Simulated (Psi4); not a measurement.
**CdF2 (SMILES [F][Cd][F]) at r2SCAN/def2-TZVP (core potential)**

Aim: the energy change on altering one bond length of CdF2 at r2SCAN/def2-TZVP (core potential), from 2 runs. 

Program for the calculation: Psi4 1.11.

3 further runs of the same task are left out: 3 that didn't finish.

## 1. The system as given

CdF2 has 3 atoms, charge 0, and is taken as a singlet. As SMILES, `[F][Cd][F]`. The shape comes from GFN1-xTB, which is rough for such elements, and wasn't checked as a minimum.

Bond lengths: Cd1–F2 1.843 Å, Cd1–F3 1.842 Å. Angles: F2–Cd1–F3 178.8°.

## 2. The energy at r2SCAN/def2-TZVP (core potential)

Input file cdf2.inp:

```
memory 1600 mb

molecule {
  0 1
  Cd    -0.02176964    -0.01250999    -0.00102045
  F     -0.02067360    -0.03284344     3.48170700
  F      0.04244325     0.04537232    -3.48068655
  units au
  symmetry c1
  no_reorient
  no_com
}

set {
  basis def2-TZVP
  reference rks
  puream true
  e_convergence 1e-09
  d_convergence 1e-08
  scf_type pk
  dft_radial_points 99
  dft_spherical_points 590
}

result, w = energy('r2scan', return_wfn=True)
```

Launch:

```sh
$ psi4 -n 1 cdf2.inp cdf2.out
```

cdf2.out:

```text
[...]
    !!!  WARNING: ECP capability is in beta. Please check occupations closely.  !!!
[...]
  Running in c1 symmetry.
[...]
  Nuclear repulsion =  115.028609482881677
[...]
  Multiplicity = 1
[...]
  Nalpha       = 19
  Nbeta        = 19
[...]
    Number of basis functions: 102
[...]
   @RKS iter   1:  -367.29285467687430   -7.53964e-01   8.36955e-03 DIIS/ADIIS
[...]
   @RKS iter  12:  -367.54075775696975    2.84217e-13   2.03145e-10 DIIS
[...]
    Orbital Energies [Eh]
    ---------------------
    Doubly Occupied:
       1A    -24.436855     2A    -24.436699     3A     -4.156970
       4A     -2.670806     5A     -2.670805     6A     -2.668265
       7A     -1.087898     8A     -1.073551     9A     -0.548358
      10A     -0.530551    11A     -0.530544    12A     -0.520758
      13A     -0.520758    14A     -0.367236    15A     -0.350075
      16A     -0.343601    17A     -0.343556    18A     -0.315193
      19A     -0.315185
[...]
  @RKS Final Energy:  -367.54075775696975
   => Energetics <=
    Nuclear Repulsion Energy =            115.0286094828816772
    One-Electron Energy =                -806.0967696878014976
    Two-Electron Energy =                 360.0001037931479004
    DFT Exchange-Correlation Energy =     -36.4727013451977697
    Empirical Dispersion Energy =           0.0000000000000000
    VV10 Nonlocal Energy =                  0.0000000000000000
    Total Energy =                       -367.5407577569697537
[...]
 Multipole Moments:
 ------------------------------------------------------------------------------------
     Multipole            Electronic (a.u.)      Nuclear  (a.u.)        Total (a.u.)
 ------------------------------------------------------------------------------------
 L = 1.  Multiply by 2.5417464519 to convert [e a0] to [Debye]
 Dipole X            :          0.2098636           -0.2394659           -0.0296023
 Dipole Y            :          0.1204255           -0.1374399           -0.0170143
 Dipole Z            :          0.0089564           -0.0112250           -0.0022685
 Magnitude           :                                                    0.0342189
[...]
```

It took 13 s on 1 thread of AMD EPYC 9R45 (Zen 5), shared host; peak memory 0.71 GiB.

## 3. The distorted shape: energy and forces at r2SCAN/def2-TZVP (core potential)

Input file job.dat:

```
memory 1600 MB

molecule {
  Cd    -0.021714    -0.015809     0.551861
  F     -0.021134    -0.026569     2.394841
  F      0.022460     0.024010    -1.841900
  units angstrom
  symmetry c1
}

set basis def2-TZVP
set reference rks
set puream true
set e_convergence 1e-09
set d_convergence 1e-08
set scf_type pk
set dft_radial_points 99
set dft_spherical_points 590

energy_value, wavefunction = gradient('r2scan', return_wfn=True)
oeprop(wavefunction, 'MAYER_INDICES', 'WIBERG_LOWDIN_INDICES', 'DIPOLE', title='R2SCAN')
```

Launch:

```sh
$ psi4 -i job.dat -o job.out -n 1
```

job.out:

```text
[...]
    !!!  WARNING: ECP capability is in beta. Please check occupations closely.  !!!
[...]
  Running in c1 symmetry.
[...]
  Nuclear repulsion =  101.578006756629975
[...]
  Multiplicity = 1
[...]
  Nalpha       = 19
  Nbeta        = 19
[...]
    Number of basis functions: 102
[...]
   @RKS iter   1:  -367.21105297042038   -7.97242e-01   8.64655e-03 ADIIS/DIIS
[...]
   @RKS iter  13:  -367.49980233674239   -6.30962e-12   7.45768e-09 DIIS
[...]
    Orbital Energies [Eh]
    ---------------------
    Doubly Occupied:
       1A    -24.459678     2A    -24.393524     3A     -4.182090
       4A     -2.697019     5A     -2.697018     6A     -2.691021
       7A     -1.102502     8A     -1.003357     9A     -0.557539
      10A     -0.547744    11A     -0.547742    12A     -0.547085
      13A     -0.547085    14A     -0.377041    15A     -0.350571
      16A     -0.350569    17A     -0.313671    18A     -0.275907
      19A     -0.275906
[...]
  @RKS Final Energy:  -367.49980233674239
   => Energetics <=
    Nuclear Repulsion Energy =            101.5780067566299749
    One-Electron Energy =                -779.1098779077458403
    Two-Electron Energy =                 346.4144075463266290
    DFT Exchange-Correlation Energy =     -36.3823387319531477
    Empirical Dispersion Energy =           0.0000000000000000
    VV10 Nonlocal Energy =                  0.0000000000000000
    Total Energy =                       -367.4998023367423912
[...]
  -Total Gradient:
     Atom            X                  Y                   Z
    ------   -----------------  -----------------  -----------------
       1        0.002203490027     0.110150507620    -0.000000000002
       2       -0.000400889782    -0.044729358631     0.000000000001
       3       -0.001793320964    -0.065245166794     0.000000000000
[...]
 Multipole Moments:
 ------------------------------------------------------------------------------------
     Multipole            Electronic (a.u.)      Nuclear  (a.u.)        Total (a.u.)
 ------------------------------------------------------------------------------------
 L = 1.  Multiply by 2.5417464519 to convert [e a0] to [Debye]
 Dipole X            :          0.4824137           -0.4276603            0.0547535
 Dipole Y            :          5.2447729           -4.4207341            0.8240388
 Dipole Z            :         -0.0000000            0.0000000           -0.0000000
 Magnitude           :                                                    0.8258559
[...]
```

It took 17 s on 1 thread of AMD EPYC 9R45 (Zen 5), shared host; peak memory 0.7 GiB.

## 4. What came out

Level: r2SCAN/def2-TZVP (core potential).

```
                                                          quantity          value
                                         first shape: total energy  -367.54076 Eh
                                        first shape: dipole moment         0.09 D
                                          first shape: HOMO energy       -8.58 eV
                                          first shape: LUMO energy       -2.52 eV
                                        first shape: HOMO–LUMO gap        6.06 eV
                                     distorted shape: total energy  -367.49980 Eh
                                    distorted shape: dipole moment         2.10 D
                                      distorted shape: HOMO energy       -7.51 eV
                                      distorted shape: LUMO energy       -4.29 eV
                                    distorted shape: HOMO–LUMO gap        3.22 eV
                         distorted shape: largest force on an atom     5.665 eV/Å
energy change with the Cd1–F3 bond stretched from 1.842 to 2.394 Å       1.114 eV
```

With the Cd1–F3 bond stretched from 1.842 to 2.394 Å the energy rises by 1.11 eV (26 kcal/mol). The first shape isn't relaxed at this level, so the change isn't measured from a minimum.
